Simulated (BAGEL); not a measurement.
**HF/3-21G (density fitting with qzvpp-jkfit) run of B2NH5O (SMILES BOBN)**

What is the energy change on altering one bond length of B2NH5O at HF/3-21G (density fitting with qzvpp-jkfit)? 

Program for the calculation: BAGEL 1.2.2.

1 further run of the same task is left out (set aside as unsound or not needed). Runs told in other sessions of the task aren't counted.

## Step 1: Starting point

B2NH5O: 9 atoms, total charge 0, spin state singlet. SMILES: `BOBN`. The coordinates come from a GFN2-xTB relaxation. This is one conformer, not always the lowest.

Bond lengths: B1–O2 1.295 Å, O2–B3 1.322 Å, B3–N4 1.403 Å, B1–H5 1.185 Å, B1–H6 1.185 Å, B3–H7 1.177 Å, N4–H8 1.005 Å, N4–H9 1.002 Å. Angles: B1–O2–B3 178.8°, O2–B3–N4 120.4°, O2–B1–H5 120.0°, O2–B1–H6 119.9°, O2–B3–H7 120.1°, N4–B3–H7 119.5°, B3–N4–H8 122.6°, B3–N4–H9 123.8°, H5–B1–H6 120.1°, H8–N4–H9 113.6°.

## Step 2: The energy at HF/3-21G (density fitting with qzvpp-jkfit)

The input, job.json:

```json
{ "bagel" : [

{
  "title" : "molecule",
  "basis" : "3-21g",
  "df_basis" : "qzvpp-jkfit",
  "angstrom" : true,
  "geometry" : [
    { "atom" : "B", "xyz" : [   -0.554830,    1.774420,    0.183280 ] },
    { "atom" : "O", "xyz" : [   -0.246110,    0.526480,    0.337160 ] },
    { "atom" : "B", "xyz" : [    0.079630,   -0.748010,    0.469550 ] },
    { "atom" : "N", "xyz" : [    0.590370,   -1.467420,   -0.621680 ] },
    { "atom" : "H", "xyz" : [   -1.652690,    2.076220,   -0.143520 ] },
    { "atom" : "H", "xyz" : [    0.259820,    2.612800,    0.374500 ] },
    { "atom" : "H", "xyz" : [   -0.057600,   -1.287220,    1.506670 ] },
    { "atom" : "H", "xyz" : [    0.726140,   -1.053970,   -1.527620 ] },
    { "atom" : "H", "xyz" : [    0.855280,   -2.433300,   -0.578330 ] }
  ]
},
{ "title" : "hf" },
{ "title" : "print", "file" : "orbitals.molden", "orbitals" : true }

]}
```

Started as:

```sh
BAGEL_NUM_THREADS=1 BAGEL job.json > job.out
```

The program printed:

```text
* using 1 threads per process

  ===============================================================
  ===============================================================

  *** Geometry ***

  { "atom" : "B", "xyz" : [     -1.048477,      3.353168,      0.346349 ] },
  { "atom" : "O", "xyz" : [     -0.465080,      0.994903,      0.637140 ] },
  { "atom" : "B", "xyz" : [      0.150479,     -1.413534,      0.887321 ] },
  { "atom" : "N", "xyz" : [      1.115638,     -2.773022,     -1.174805 ] },
  { "atom" : "H", "xyz" : [     -3.123131,      3.923487,     -0.271213 ] },
  { "atom" : "H", "xyz" : [      0.490989,      4.937476,      0.707702 ] },
  { "atom" : "H", "xyz" : [     -0.108848,     -2.432493,      2.847194 ] },
  { "atom" : "H", "xyz" : [      1.372206,     -1.991715,     -2.886783 ] },
  { "atom" : "H", "xyz" : [      1.616245,     -4.598271,     -1.092885 ] },

  Number of auxiliary basis functions:      394

  Since a DF basis is specified, we compute 2- and 3-index integrals:
    o Being stored without compression. Storage requirement is 0.007 GB

  Number of basis functions:       46
  Number of electrons      :       30

    * METHOD: MOLECULE                             0.11

  *** RHF ***

  === Nuclear Repulsion ===
   102.5395877328

      * DIIS with orbital gradients will be used.

  === RHF iteration (3-21g) ===
      0       -180.57983885          0.03090194           0.02
      1       -180.68392493          0.01652649           0.02
      2       -180.71682641          0.00198112           0.02
      3       -180.71763730          0.00067905           0.02
      4       -180.71770060          0.00007775           0.02
      5       -180.71770271          0.00001433           0.02
      6       -180.71770278          0.00000422           0.02
      7       -180.71770279          0.00000118           0.02
      8       -180.71770279          0.00000024           0.02
      9       -180.71770279          0.00000008           0.02
     10       -180.71770279          0.00000003           0.02
     11       -180.71770279          0.00000001           0.02
    * SCF iteration converged.

    * Permanent dipole moment:
           (   -0.307915,     0.579387,     0.505389) a.u.

    * METHOD: HF                                   0.27

    * METHOD: PRINT                                0.01

  ===============================================================
```

Run time: 0.5 s. Hardware: 1 thread of Arm Neoverse V1, shared host.

## Step 3: The distorted shape, same level

The input, hf.json:

```json
{ "bagel": [

{
  "title": "molecule",
  "basis": "3-21g",
  "df_basis": "qzvpp-jkfit",
  "angstrom": true,
  "geometry": [
    { "atom": "B", "xyz": [      -0.677025,       1.648666,       0.154598 ] },
    { "atom": "O", "xyz": [      -0.368305,       0.400726,       0.308478 ] },
    { "atom": "B", "xyz": [      -0.042565,      -0.873764,       0.440868 ] },
    { "atom": "N", "xyz": [       0.468175,      -1.593174,      -0.650362 ] },
    { "atom": "H", "xyz": [      -1.774885,       1.950466,      -0.172202 ] },
    { "atom": "H", "xyz": [       0.259820,       2.612800,       0.374500 ] },
    { "atom": "H", "xyz": [      -0.179795,      -1.412974,       1.477988 ] },
    { "atom": "H", "xyz": [       0.603945,      -1.179724,      -1.556302 ] },
    { "atom": "H", "xyz": [       0.733085,      -2.559054,      -0.607012 ] }
  ]
},

{ "title": "hf" },

{ "title": "print", "file": "orbitals.molden", "orbitals": true }

]}
```

Started as:

```sh
BAGEL_NUM_THREADS=1 BAGEL hf.json > hf.out
```

The program printed:

```text
* using 1 threads per process

  ===============================================================
  ===============================================================

  *** Geometry ***

  { "atom" : "B", "xyz" : [     -1.279392,      3.115527,      0.292148 ] },
  { "atom" : "O", "xyz" : [     -0.695996,      0.757262,      0.582939 ] },
  { "atom" : "B", "xyz" : [     -0.080436,     -1.651175,      0.833120 ] },
  { "atom" : "N", "xyz" : [      0.884723,     -3.010663,     -1.229006 ] },
  { "atom" : "H", "xyz" : [     -3.354047,      3.685847,     -0.325415 ] },
  { "atom" : "H", "xyz" : [      0.490989,      4.937476,      0.707702 ] },
  { "atom" : "H", "xyz" : [     -0.339763,     -2.670134,      2.792993 ] },
  { "atom" : "H", "xyz" : [      1.141291,     -2.229355,     -2.940985 ] },
  { "atom" : "H", "xyz" : [      1.385330,     -4.835911,     -1.147086 ] },

  Number of auxiliary basis functions:      394

  Since a DF basis is specified, we compute 2- and 3-index integrals:
    o Being stored without compression. Storage requirement is 0.007 GB

  Number of basis functions:       46
  Number of electrons      :       30

    * METHOD: MOLECULE                             0.11

  *** RHF ***

  === Nuclear Repulsion ===
   102.0347141634

      * DIIS with orbital gradients will be used.

  === RHF iteration (3-21g) ===
      0       -180.56906245          0.03093709           0.02
      1       -180.67380054          0.01659725           0.02
      2       -180.70703163          0.00200872           0.02
      3       -180.70788390          0.00068843           0.02
      4       -180.70795044          0.00008679           0.02
      5       -180.70795311          0.00001618           0.02
      6       -180.70795321          0.00000497           0.02
      7       -180.70795322          0.00000139           0.02
      8       -180.70795322          0.00000027           0.02
      9       -180.70795322          0.00000009           0.02
     10       -180.70795322          0.00000003           0.02
     11       -180.70795322          0.00000001           0.02
     12       -180.70795322          0.00000000           0.02
    * SCF iteration converged.

    * Permanent dipole moment:
           (   -0.223595,     0.696044,     0.528481) a.u.

    * METHOD: HF                                   0.30

    * METHOD: PRINT                                0.01

  ===============================================================
```

Wall time 0.55 s (1 thread of Arm Neoverse V1, shared host).

## Step 4: What came out

At HF/3-21G (density fitting with qzvpp-jkfit):

| quantity | value |
| --- | --- |
| first shape: total energy | -180.71770 Eh |
| first shape: dipole moment | 2.11 D |
| first shape: HOMO energy | -10.90 eV |
| first shape: LUMO energy | 4.02 eV |
| first shape: HOMO–LUMO gap | 14.92 eV |
| distorted shape: total energy | -180.70795 Eh |
| distorted shape: dipole moment | 2.29 D |
| distorted shape: HOMO energy | -10.79 eV |
| distorted shape: LUMO energy | 3.93 eV |
| distorted shape: HOMO–LUMO gap | 14.71 eV |
| energy change with the B1–H6 bond stretched from 1.185 to 1.362 Å | 0.265 eV |

What this shows: With the B1–H6 bond stretched from 1.185 to 1.362 Å the energy rises by 0.27 eV (6.1 kcal/mol). The first shape isn't relaxed at this level, so the change isn't measured from a minimum.
